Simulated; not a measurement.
# ZnB3: a trial structure relaxed, part 2 of 4

Where does this trial cell of ZnB3 go when cell and atoms are let free, and does the end survive a random kick?

DFT PBE, scalar-relativistic, plane waves, PAW.

## (4) Relaxation on the finer mesh

The end of the coarse run is made exact in the group found at a tolerance of 0.06 Å and reduced to its primitive cell.

File input.yaml:

```yaml
crystal:
  lattice:
    - [3.2127288151, 0.0, 0.0]
    - [0.0, 3.2127288151, 0.0]
    - [0.0, 0.0, 3.2127288151]
  atoms:
    - { symbol: Zn, position: [0.5, 0.5, 0.5] }
    - { symbol: B, position: [0.5, 0.0, 0.0] }
    - { symbol: B, position: [0.0, 0.5, 0.0] }
    - { symbol: B, position: [0.0, 0.0, 0.5] }
basis:
  ecutwfc: 420
kpoints:
  mp_grid: { grid: [14, 14, 14] }
hamiltonian:
  xc: pbe
scf:
  occupations: { method: gaussian, width: 0.1 }
output:
  forces: true
  stress: true
  eigenvalues: true
relax:
  adjacent_minimum: "off"
  f_tol: 0.01
  max_steps: 80
  cell: { stress_tol: 0.05 }
```

Started as:

```bash
$ dft run input.yaml --threads 1 --pin off --max-ram 2048MiB --backend cpu --events-out ev --progress --plain --runs-dir out
```

Standard output:

```text
Warning: RAYON_NUM_THREADS=1 ignored (pool sized by the plan → 1); use --threads N
Engine: dft, aarch64-unknown-linux-gnu
Pseudopotentials: kind: paw
Pseudopotential: Zn, paw, valence charge 12, recommended cutoff 420 eV (normal), Zn.paw
Pseudopotential: B, paw, valence charge 3, recommended cutoff 420 eV (normal), B.paw
Functional definition: PBE
  parameter kappa = 0.804
  parameter beta = 0.06672455060314922
  exchange = pbe_x(kappa = kappa, mu = beta*pi^2/3)
  correlation = pbe_c(beta = beta)
Crystal: 4 atoms, lattice volume = 33.161 Å³
Basis set: ecut = 420 eV, 619 PW (Γ), exchange–correlation on 48×48×48 points (8 copies of the dense FFT grid, shifted against one another)
Bands: 15, of which v1, the nominal top of the filled ones, is band 11 counted from 1 (10 counted from 0)
Symmetry: 48 space group operations
Space group: Pm-3m (ITA 221), of the structure as read, at distance tolerance 3.2e-5 Å
k-points: 120 of 2744
Non-local potential: Zn, projectors of the file, l = 0: 2, l = 1: 2, l = 2: 3, l = 3: 1
Non-local potential: B, projectors of the file, l = 0: 2, l = 1: 2, l = 2: 1
PAW form: soft (Blöchl's): semilocal exchange-correlation on the pseudo side does not see the compensation charge
PAW one-centre angular grid: Zn, 590 points (default); XC on 64 Gauss nodes
PAW one-centre angular grid: B, 110 points (default); XC on 64 Gauss nodes
Initial density: superposition of atomic densities (neutral atoms: chi_scale 0, normalization atom), corrected by the library's trained network
Initial wavefunctions: pseudopotential atomic-orbital guess
Functional: x = pbe(κ = 0.804, μ = 0.2195149727645171), c = pbe(β = 0.06672455060314922)
SCF iter   1: F=—  HF=-3780.620640 eV  |F-HF|=—  |Δ(HF+E_count)|=         —  Δρ=5.08e-3  dr2=4.56e-3  ethr=1.77e-3  ⟨swp⟩=5.3  Hψ=9075  notcnv=0
preconditioner: auto → none  [metal: Δε(μ)=0.012 eV  Ē_g=10.829 eV  σ=0.100 eV  W_gap=0.07  n_scr=6 (ndim 8)  ℏωp=29.5 eV  f_vac=0.000  D(μ)=1.59/eV (n_scr^D=18)  sad-step TF]
SCF iter   2: F=—  HF=-3780.620255 eV  |F-HF|=—  |Δ(HF+E_count)|=   3.85e-4  Δρ=1.73e-3  dr2=7.06e-4  ethr=2.17e-5  ⟨swp⟩=2.2  Hψ=3717  notcnv=0
SCF iter   3: F=—  HF=-3780.620050 eV  |F-HF|=—  |Δ(HF+E_count)|=   2.06e-4  Δρ=8.10e-4  dr2=1.32e-4  ethr=3.36e-6  ⟨swp⟩=2.5  Hψ=3046  notcnv=0
SCF iter   4: F=—  HF=-3780.620026 eV  |F-HF|=—  |Δ(HF+E_count)|=   2.40e-5  Δρ=1.04e-4  dr2=1.52e-6  ethr=6.29e-7  ⟨swp⟩=2.2  Hψ=2626  notcnv=0
SCF iter   5: F=—  HF=-3780.620050 eV  |F-HF|=—  |Δ(HF+E_count)|=   2.46e-5  Δρ=4.16e-5  dr2=2.54e-7  ethr=7.24e-9  ⟨swp⟩=2.3  Hψ=2933  notcnv=0
SCF iter   6: F=-3780.620050 eV  HF=-3780.620050 eV  |F-HF|=3.19e-9  |Δ(HF+E_count)|=   1.79e-7  Δρ=4.96e-6  dr2=7.03e-9  ethr=4.76e-10  ⟨swp⟩=5.1  Hψ=6620  notcnv=0
SCF 1 converged in 6 iterations: F = -3780.620050 eV  dr2 = 7.03e-9
relax step   1: F+E_penalty+E_count = -3780.62005042 eV  Δ(F+E_penalty+E_count) = +0.000e0 eV  max|allowed force component| = 1.049e-29 eV/Å  Δτ_max = 0.0000 Å  P = +0.861 GPa  Ω = 33.161 Å³  (6 SCF iters, dr2 threshold 1.00e-7 eV, accepted)
Crystal: 4 atoms, lattice volume = 33.252 Å³
Initial density: handed on by an earlier stage of this run
Initial wavefunctions: those handed on with the density
iter 1 solved again at ethr=2.85e-7 eV; its pass at ethr=3.10e-3 eV (dr2=5.99e-5 eV) is discarded
SCF iter   1: F=—  HF=-3780.620234 eV  |F-HF|=—  |Δ(HF+E_count)|=         —  Δρ=4.12e-4  dr2=5.84e-5  ethr=2.85e-7  ⟨swp⟩=2.1  Hψ=10099  notcnv=0
preconditioner: auto → none  [metal: Δε(μ)=0.012 eV  Ē_g=10.776 eV  σ=0.100 eV  W_gap=0.07  n_scr=6 (ndim 8)  ℏωp=29.5 eV  f_vac=0.000  D(μ)=1.60/eV (n_scr^D=18)]
SCF iter   2: F=—  HF=-3780.620239 eV  |F-HF|=—  |Δ(HF+E_count)|=   5.02e-6  Δρ=7.37e-5  dr2=1.32e-6  ethr=2.78e-7  ⟨swp⟩=2.1  Hψ=2822  notcnv=0
SCF iter   3: F=—  HF=-3780.620237 eV  |F-HF|=—  |Δ(HF+E_count)|=   1.50e-6  Δρ=4.76e-5  dr2=5.98e-7  ethr=6.28e-9  ⟨swp⟩=2.0  Hψ=3028  notcnv=0
iter 4 did not close the SCF: its close was put off for the readings that it lacked (scf_convergence_deferred on its scf_iter line)
SCF iter   4: F=-3780.620237 eV  HF=-3780.620237 eV  |F-HF|=6.24e-10  |Δ(HF+E_count)|=   1.98e-7  Δρ=6.82e-6  dr2=9.09e-9  ethr=2.85e-9  ⟨swp⟩=2.6  Hψ=3099  notcnv=0
iter 5 did not close the SCF: its close was put off for the readings that it lacked (scf_convergence_deferred on its scf_iter line)
SCF iter   5: F=-3780.620237 eV  HF=-3780.620237 eV  |F-HF|=2.35e-10  |Δ(HF+E_count)|=   2.06e-9  Δρ=1.32e-6  dr2=2.78e-10  ethr=4.33e-11  ⟨swp⟩=2.5  Hψ=3134  notcnv=0
SCF iter   6: F=-3780.620237 eV  HF=-3780.620237 eV  |F-HF|=3.64e-12  |Δ(HF+E_count)|=  2.94e-10  Δρ=1.41e-7  dr2=2.81e-12  ethr=1.32e-12  ⟨swp⟩=1.0  Hψ=5461  notcnv=0
SCF 2 converged in 6 iterations: F = -3780.620237 eV  dr2 = 2.81e-12
relax step   2: F+E_penalty+E_count = -3780.62023697 eV  Δ(F+E_penalty+E_count) = -1.865e-4 eV  max|allowed force component| = 1.117e-29 eV/Å  Δτ_max = 0.0000 Å  P = +0.391 GPa  Ω = 33.252 Å³  energy of the carried Pulay correction = -1.688e-4 eV  (6 SCF iters, dr2 threshold 4.00e-7 eV, accepted)
Crystal: 4 atoms, lattice volume = 33.328 Å³
iter 1 solved again at ethr=1.94e-7 eV; its pass at ethr=3.10e-3 eV (dr2=4.07e-5 eV) is discarded
SCF iter   1: F=—  HF=-3780.620180 eV  |F-HF|=—  |Δ(HF+E_count)|=         —  Δρ=3.38e-4  dr2=3.94e-5  ethr=1.94e-7  ⟨swp⟩=2.1  Hψ=10129  notcnv=0
preconditioner: auto → none  [metal: Δε(μ)=0.008 eV  Ē_g=10.757 eV  σ=0.100 eV  W_gap=0.04  n_scr=6 (ndim 8)  ℏωp=29.5 eV  f_vac=0.000  D(μ)=1.61/eV (n_scr^D=18)]
SCF iter   2: F=—  HF=-3780.620191 eV  |F-HF|=—  |Δ(HF+E_count)|=   1.06e-5  Δρ=6.10e-5  dr2=8.93e-7  ethr=1.88e-7  ⟨swp⟩=2.2  Hψ=2863  notcnv=0
SCF iter   3: F=—  HF=-3780.620190 eV  |F-HF|=—  |Δ(HF+E_count)|=   1.01e-6  Δρ=3.89e-5  dr2=4.01e-7  ethr=4.25e-9  ⟨swp⟩=2.0  Hψ=3027  notcnv=0
iter 4 did not close the SCF: its close was put off for the readings that it lacked (scf_convergence_deferred on its scf_iter line)
SCF iter   4: F=-3780.620190 eV  HF=-3780.620190 eV  |F-HF|=6.73e-10  |Δ(HF+E_count)|=   1.32e-7  Δρ=5.72e-6  dr2=6.34e-9  ethr=1.91e-9  ⟨swp⟩=2.7  Hψ=3115  notcnv=0
iter 5 did not close the SCF: its close was put off for the readings that it lacked (scf_convergence_deferred on its scf_iter line)
SCF iter   5: F=-3780.620190 eV  HF=-3780.620190 eV  |F-HF|=1.66e-10  |Δ(HF+E_count)|=   1.76e-9  Δρ=1.10e-6  dr2=1.94e-10  ethr=3.02e-11  ⟨swp⟩=2.6  Hψ=3185  notcnv=0
SCF iter   6: F=-3780.620190 eV  HF=-3780.620190 eV  |F-HF|=2.27e-12  |Δ(HF+E_count)|=  2.04e-10  Δρ=1.11e-7  dr2=1.71e-12  ethr=1.00e-12  ⟨swp⟩=1.0  Hψ=5427  notcnv=0
SCF 3 converged in 6 iterations: F = -3780.620190 eV  dr2 = 1.71e-12
relax step   3: F+E_penalty+E_count = -3780.62018982 eV  Δ(F+E_penalty+E_count) = +4.715e-5 eV  max|allowed force component| = 3.394e-30 eV/Å  Δτ_max = 0.0000 Å  P = +0.004 GPa  Ω = 33.328 Å³  energy of the carried Pulay correction = -3.097e-4 eV  (6 SCF iters, dr2 threshold 3.83e-7 eV, accepted)
Initial wavefunctions: pseudopotential atomic-orbital guess (no wavefunctions were taken with the density)
iter 1 solved again at ethr=9.91e-8 eV; its pass at ethr=3.10e-3 eV (dr2=2.08e-5 eV) is discarded
SCF iter   1: F=—  HF=-3780.620491 eV  |F-HF|=—  |Δ(HF+E_count)|=         —  Δρ=1.50e-5  dr2=1.21e-8  ethr=9.91e-8  ⟨swp⟩=3.0  Hψ=13836  notcnv=0
preconditioner: auto → none  [metal: Δε(μ)=0.008 eV  Ē_g=10.752 eV  σ=0.100 eV  W_gap=0.05  n_scr=6 (ndim 8)  ℏωp=29.5 eV  f_vac=0.000  D(μ)=1.61/eV (n_scr^D=18)]
SCF iter   2: F=—  HF=-3780.620513 eV  |F-HF|=—  |Δ(HF+E_count)|=   2.16e-5  Δρ=1.23e-5  dr2=1.83e-8  ethr=5.77e-11  ⟨swp⟩=2.1  Hψ=3084  notcnv=0
SCF iter   3: F=—  HF=-3780.620513 eV  |F-HF|=—  |Δ(HF+E_count)|=   9.81e-9  Δρ=2.72e-6  dr2=1.06e-9  ethr=5.77e-11  ⟨swp⟩=2.1  Hψ=2900  notcnv=0
iter 4 did not close the SCF: its close was put off for the readings that it lacked (scf_convergence_deferred on its scf_iter line)
SCF iter   4: F=-3780.620513 eV  HF=-3780.620513 eV  |F-HF|=1.96e-11  |Δ(HF+E_count)|=  2.32e-10  Δρ=4.02e-7  dr2=1.51e-11  ethr=5.02e-12  ⟨swp⟩=2.0  Hψ=2990  notcnv=0
iter 5 did not close the SCF: its close was put off for the readings that it lacked (scf_convergence_deferred on its scf_iter line)
SCF iter   5: F=-3780.620513 eV  HF=-3780.620513 eV  |F-HF|=9.09e-13  |Δ(HF+E_count)|=  2.32e-11  Δρ=3.88e-8  dr2=6.12e-13  ethr=1.00e-12  ⟨swp⟩=1.0  Hψ=1800  notcnv=0
iter 6 did not close the SCF: its close was put off for the readings that it lacked (scf_convergence_deferred on its scf_iter line)
SCF iter   6: F=-3780.620513 eV  HF=-3780.620513 eV  |F-HF|=0.00e0  |Δ(HF+E_count)|=  1.82e-12  Δρ=1.20e-8  dr2=2.58e-14  ethr=1.00e-12  ⟨swp⟩=1.0  Hψ=1800  notcnv=0
iter 7 did not close the SCF: its close was put off for the readings that it lacked (scf_convergence_deferred on its scf_iter line)
SCF iter   7: F=-3780.620513 eV  HF=-3780.620513 eV  |F-HF|=9.09e-13  |Δ(HF+E_count)|=    0.00e0  Δρ=2.65e-9  dr2=2.63e-15  ethr=1.00e-12  ⟨swp⟩=1.0  Hψ=1800  notcnv=0
SCF iter   8: F=-3780.620513 eV  HF=-3780.620513 eV  |F-HF|=4.55e-13  |Δ(HF+E_count)|=  4.55e-13  Δρ=2.38e-10  dr2=1.21e-17  ethr=1.00e-12  ⟨swp⟩=1.0  Hψ=4080  notcnv=0
SCF 4 converged in 8 iterations: F = -3780.620513 eV  dr2 = 1.21e-17
relax step   4: F+E_penalty+E_count = -3780.62051270 eV  Δ(F+E_penalty+E_count) = -3.229e-4 eV  max|allowed force component| = 2.424e-30 eV/Å  Δτ_max = 0.0000 Å  P = +0.010 GPa  Ω = 33.328 Å³  stress off target by 9.86e-3 GPa  SCF on the basis re-selected at this cell (its energy is not comparable with the rows above)  (8 SCF iters)
basis re-selected at this cell: Δ(F+E_penalty+E_count) = -3.229e-4 eV, ΔP = +0.006 GPa vs the last step (what re-selecting the basis moved, of the pressure what is left beyond the Pulay correction that the steps carried, after the strain that the cell walked since its last selection, with what the two solves' SCF thresholds leave and, on support functions, any second-order correction that the steps lacked; it is no measure of the basis error at this ecutwfc). This SCF's stress stands 9.86e-3 GPa from its target on what of the cell is left free (relax.cell.stress_tol is 5.00e-2 GPa) and its largest allowed force component is 2.42e-30 eV/Å (relax.f_tol is 1.00e-2 eV/Å): within both
SCF converged after 8 iterations
Free energy (F): -3780.620513 eV
Harris-Foulkes:  -3780.620513 eV  (|F-HF|=4.55e-13)
Internal energy: -3780.612467 eV  (E = F + TS)
E sigma→0 (E₀):  -3780.616490 eV
Entropy (-TS):   -0.008045 eV (-2.011 meV/atom)
Fermi energy:    12.838970 eV
--- Per-component energies (eV) ---
  E_band       = 114.398236
  E_kinetic    = 264.469437
  E_local      = -1692.217861  (includes V_loc(G=0)·N_el)
  E_nonlocal   = 647.027525
  E_hartree    = 728.280864
  E_xc         = -232.193136
  E_vxc        = -164.900986  (∫ρ·V_xc dr)
  E_paw        = -2058.621900  (= ΣΔE_a)
  E_vpaw       = -396.541242  (= ΣTr[D̂ρ^β])
  E_aug_tail   = -0.000365  (compensation charges beyond the density's cutoff)
  E_ewald      = -1437.357032
  E_smearing   = -0.008045  (= −TS)
  E_closure    = 0.000000  (closes the sum)
  Σ components = -3780.620513   (vs F -3780.620513, Δ=0.00e0)
--- Forces (eV/Å), atoms counted from 1 ---
  atom   1  Zn    -0.00000000    -0.00000000    -0.00000000
  atom   2  B      0.00000000    -0.00000000     0.00000000
  atom   3  B     -0.00000000     0.00000000     0.00000000
  atom   4  B      0.00000000    -0.00000000    -0.00000000
  max |Σ_I F_I| component: 2.93e-30 eV/Å
--- Stress (GPa, compression-positive) ---
        0.009859      -0.000000       0.000000
       -0.000000       0.009859      -0.000000
        0.000000      -0.000000       0.009859
  P = ⅓ Tr σ = 0.0099 GPa (0.099 kbar)
--- Band table (eV; the first three rows and the last of 120) ---
  k-point 0: bands = ["-2.7679", "3.8492", "3.8492", "4.6084", "4.6084", "4.6084", "7.8981", "7.8981", "7.8981", "12.4701", "12.4701", "15.0225", "16.7460", "16.7460", "16.7460"]
  k-point 1: bands = ["-2.7029", "3.8305", "3.8531", "4.5741", "4.5741", "4.6094", "7.4888", "7.9983", "7.9983", "12.4959", "12.7788", "15.2897", "16.6366", "16.6527", "16.6527"]
  k-point 2: bands = ["-2.5085", "3.7473", "3.8643", "4.4848", "4.4848", "4.6125", "6.6103", "8.2872", "8.2872", "12.5741", "13.3047", "16.1642", "16.3157", "16.3157", "16.3363"]
  k-point 119: bands = ["3.2987", "3.2987", "3.2987", "4.8120", "4.8120", "5.3600", "5.8618", "5.8618", "5.8618", "8.8818", "8.8818", "8.8818", "11.2963", "21.7816", "21.7816"]
--- Relaxed structure (3 steps of the walk, 3 accepted, 1 SCFs on fresh bases) ---
  F+E_penalty+E_count = -3780.62051270 eV   max|allowed force component| = 2.424e-30 eV/Å   (the final SCF, on the basis selected at the relaxed cell)
  cell:  # Å, volume = 33.3278 Å³
    - [3.218120848870137, -9.62964972193618e-35, 6.419766481290786e-35]
    - [-6.098778157226247e-34, 3.218120848870137, 0.0]
    - [6.419766481290786e-35, 0.0, 3.218120848870137]
  atoms:
    - { symbol: Zn, position: [0.5, 0.5, 0.5] }
    - { symbol: B, position: [0.5, 3.9027901610890774e-38, -6.82988278137748e-38] }
    - { symbol: B, position: [-7.805580322383423e-38, 0.5, -2.927092620557822e-38] }
    - { symbol: B, position: [-3.9027901608571215e-37, -3.9027901609188745e-38, 0.5] }
```

It took 12 s on 1 thread of Arm Neoverse V2, shared host; peak memory 0.35 GiB.

Step by step:

| step | E - E(step 1) (eV/cell) | largest force component (eV/Å) | pressure (GPa) | volume (Å³) |
| --- | --- | --- | --- | --- |
| 1 | 0.0000 | 0.0000 | 0.86 | 33.16 |
| 2 | -0.0002 | 0.0000 | 0.39 | 33.25 |
| 3 | -0.0001 | 0.0000 | 0.00 | 33.33 |
| 4 | -0.0005 | 0.0000 | 0.01 | 33.33 |

Step 1 is the start. Step 4 repeats the geometry before it on a plane-wave basis chosen anew for that cell, so its energy need not be comparable with the rows above.

|  | before | after | change |
| --- | --- | --- | --- |
| a (Å) | 3.213 | 3.218 | +0.2 % |
| b (Å) | 3.213 | 3.218 | +0.2 % |
| c (Å) | 3.213 | 3.218 | +0.2 % |
| volume (Å³/atom) | 8.29 | 8.33 | +0.5 % |
| shortest distance (Å) | 2.272 | 2.276 | +0.2 % |
| space group (0.01 Å) | Pm-3m | Pm-3m | same |

Forces and stress were held to the start's 48 operations: a distortion of lower symmetry was not tested.

## (5) Changing settings: ecutwfc 36.7 Ry, ecutrho_ratio 4

File input.yaml:

```yaml
crystal:
  lattice:
    - [3.2181208489, 0.0, 0.0]
    - [0.0, 3.2181208489, 0.0]
    - [0.0, 0.0, 3.2181208489]
  atoms:
    - { symbol: Zn, position: [0.5, 0.5, 0.5] }
    - { symbol: B, position: [0.5, 0.0, 0.0] }
    - { symbol: B, position: [0.0, 0.5, 0.0] }
    - { symbol: B, position: [0.0, 0.0, 0.5] }
basis:
  ecutwfc: "36.7 Ry"
  ecutrho_ratio: 4
kpoints:
  mp_grid: { grid: [14, 14, 14] }
hamiltonian:
  xc: pbe
scf:
  occupations: { method: gaussian, width: 0.1 }
output:
  forces: true
  eigenvalues: true
  stress: true
```

Started as:

```bash
$ dft run input.yaml --threads 1 --pin off --max-ram 2048MiB --backend cpu --events-out ev --progress --plain --runs-dir out
```

Standard output:

```text
Warning: RAYON_NUM_THREADS=1 ignored (pool sized by the plan → 1); use --threads N
[... 9 set-up lines as earlier in the session ...]
Crystal: 4 atoms, lattice volume = 33.328 Å³
Basis set: ecut = 499.3289376138798 eV, 847 PW (Γ), exchange–correlation on 48×48×48 points (8 copies of the dense FFT grid, shifted against one another)
Bands: 15, of which v1, the nominal top of the filled ones, is band 11 counted from 1 (10 counted from 0)
[... 2 set-up lines as earlier in the session ...]
k-points: 120 of 2744
[... 8 set-up lines as earlier in the session ...]
SCF iter   1: F=—  HF=-3780.628223 eV  |F-HF|=—  |Δ(HF+E_count)|=         —  Δρ=5.23e-3  dr2=4.80e-3  ethr=1.77e-3  ⟨swp⟩=5.4  Hψ=9312  notcnv=0
preconditioner: auto → none  [metal: Δε(μ)=0.012 eV  Ē_g=10.788 eV  σ=0.100 eV  W_gap=0.07  n_scr=6 (ndim 8)  ℏωp=29.5 eV  f_vac=0.000  D(μ)=1.61/eV (n_scr^D=18)  sad-step TF]
SCF iter   2: F=—  HF=-3780.628031 eV  |F-HF|=—  |Δ(HF+E_count)|=   1.92e-4  Δρ=2.03e-3  dr2=9.01e-4  ethr=2.29e-5  ⟨swp⟩=2.3  Hψ=3670  notcnv=0
SCF iter   3: F=—  HF=-3780.627767 eV  |F-HF|=—  |Δ(HF+E_count)|=   2.64e-4  Δρ=9.48e-4  dr2=1.78e-4  ethr=4.29e-6  ⟨swp⟩=2.6  Hψ=3201  notcnv=0
SCF iter   4: F=—  HF=-3780.627708 eV  |F-HF|=—  |Δ(HF+E_count)|=   5.93e-5  Δρ=1.29e-4  dr2=2.31e-6  ethr=8.46e-7  ⟨swp⟩=2.1  Hψ=2689  notcnv=0
SCF iter   5: F=—  HF=-3780.627738 eV  |F-HF|=—  |Δ(HF+E_count)|=   3.06e-5  Δρ=4.88e-5  dr2=7.20e-7  ethr=1.10e-8  ⟨swp⟩=2.0  Hψ=3011  notcnv=0
SCF iter   6: F=-3780.627738 eV  HF=-3780.627738 eV  |F-HF|=9.39e-9  |Δ(HF+E_count)|=   7.39e-8  Δρ=8.40e-6  dr2=2.33e-8  ethr=4.76e-10  ⟨swp⟩=3.9  Hψ=7868  notcnv=0
SCF 1 converged in 6 iterations: F = -3780.627738 eV  dr2 = 2.33e-8
SCF converged after 6 iterations
Free energy (F): -3780.627738 eV
Harris-Foulkes:  -3780.627738 eV  (|F-HF|=9.39e-9)
Internal energy: -3780.619690 eV  (E = F + TS)
E sigma→0 (E₀):  -3780.623714 eV
Entropy (-TS):   -0.008048 eV (-2.012 meV/atom)
Fermi energy:    12.837501 eV
--- Per-component energies (eV) ---
  E_band       = 114.351216
  E_kinetic    = 264.367427
  E_local      = -1692.544466  (includes V_loc(G=0)·N_el)
  E_nonlocal   = 647.475483
  E_hartree    = 728.556066
  E_xc         = -232.167538
  E_vxc        = -164.862263  (∫ρ·V_xc dr)
  E_paw        = -2058.949569  (= ΣΔE_a)
  E_vpaw       = -397.190930  (= ΣTr[D̂ρ^β])
  E_aug_tail   = -0.000061  (compensation charges beyond the density's cutoff)
  E_ewald      = -1437.357032
  E_smearing   = -0.008048  (= −TS)
  E_closure    = 0.000000  (closes the sum)
  Σ components = -3780.627738   (vs F -3780.627738, Δ=0.00e0)
--- Forces (eV/Å), atoms counted from 1 ---
  atom   1  Zn     0.00000000    -0.00000000     0.00000000
  atom   2  B     -0.00000000    -0.00000000     0.00000000
  atom   3  B      0.00000000    -0.00000000     0.00000000
  atom   4  B     -0.00000000    -0.00000000    -0.00000000
  max |Σ_I F_I| component: 2.26e-29 eV/Å
--- Stress (GPa, compression-positive) ---
       -0.023730      -0.000000       0.000000
        0.000000      -0.023730       0.000000
        0.000000       0.000000      -0.023730
  P = ⅓ Tr σ = -0.0237 GPa (-0.237 kbar)
--- Band table (eV; the first three rows and the last of 120) ---
  k-point 0: bands = ["-2.7684", "3.8459", "3.8459", "4.6047", "4.6047", "4.6047", "7.8964", "7.8964", "7.8964", "12.4680", "12.4680", "15.0224", "16.7440", "16.7440", "16.7440"]
  k-point 1: bands = ["-2.7034", "3.8274", "3.8499", "4.5705", "4.5705", "4.6058", "7.4874", "7.9969", "7.9969", "12.4940", "12.7771", "15.2896", "16.6352", "16.6512", "16.6512"]
  k-point 2: bands = ["-2.5090", "3.7445", "3.8611", "4.4813", "4.4813", "4.6089", "6.6089", "8.2858", "8.2858", "12.5724", "13.3032", "16.1640", "16.3142", "16.3142", "16.3353"]
  k-point 119: bands = ["3.2962", "3.2962", "3.2962", "4.8084", "4.8084", "5.3590", "5.8610", "5.8610", "5.8610", "8.8797", "8.8797", "8.8797", "11.2970", "21.7810", "21.7810"]
```

Wall time 3.1 s (1 thread of Arm Neoverse V2, shared host); peak memory 0.34 GiB.

```tsv
run	ending	energy change	pressure (GPa)	gap (eV)	force (eV/Å)	cycles	time
step 4	converged	0	0.0	0.00	0.00	-	12 s
variant	converged	-1.8 meV/atom	0.0	0.00	0.00	6	3.1 s
```

Changing the cutoff moves the energy by -1.8 meV/atom. More plane waves (499.329 against 420 eV) lower the energy, so the reference carries about that much basis error.

## (6) Kick test: the unmoved cell on a coarse mesh

File input.yaml:

```yaml
crystal:
  lattice:
    - [-3.2181208489, 0.0, 0.0]
    - [0.0, 0.0, -3.2181208489]
    - [0.0, -6.4362416977, 0.0]
  atoms:
    - { symbol: Zn, position: [0.5, 0.5, 0.75] }
    - { symbol: Zn, position: [0.5, 0.5, 0.25] }
    - { symbol: B, position: [0.5, 1.0, 1.0] }
    - { symbol: B, position: [0.5, 1.0, 0.5] }
    - { symbol: B, position: [0.0, 1.0, 0.75] }
    - { symbol: B, position: [0.0, 1.0, 0.25] }
    - { symbol: B, position: [0.0, 0.5, 0.5] }
    - { symbol: B, position: [1.0, 0.5, 0.0] }
basis:
  ecutwfc: 420
kpoints:
  mp_grid: { grid: [6, 6, 4] }
hamiltonian:
  xc: pbe
scf:
  occupations: { method: gaussian, width: 0.2 }
  lower_state_search: "off"
output:
  forces: true
  stress: true
  eigenvalues: true
```

Started as:

```bash
$ dft run input.yaml --threads 1 --pin off --max-ram 2048MiB --backend cpu --events-out ev --progress --plain --runs-dir out
```

Standard output, cut to the lines that bear on the results:

```text
Warning: RAYON_NUM_THREADS=1 ignored (pool sized by the plan → 1); use --threads N
[...]
[... 4 set-up lines as earlier in the session ...]
[...]
Crystal: 8 atoms, lattice volume = 66.656 Å³
[...]
  atom   5  B      0.00000000     0.00000000     0.00000000
  atom   6  B      0.00000000     0.00000000     0.00000000
  atom   7  B     -0.00000000     0.00000000     0.00000000
  atom   8  B     -0.00000000    -0.00000000     0.00000000
[...]
--- Stress (GPa, compression-positive) ---
        0.956222       0.000000       0.000000
        0.000000      -2.125156       0.000000
        0.000000       0.000000       0.956222
  P = ⅓ Tr σ = -0.0709 GPa (-0.709 kbar)
--- Band table (eV; the first three rows and the last of 30) ---
[... band rows left out ...]
[...]
```

Wall time 3 s (1 thread of Arm Neoverse V2, shared host); peak memory 0.33 GiB.

The cell holds 8 atoms, 2 times the relaxed one.

[end of part 2 of 4]
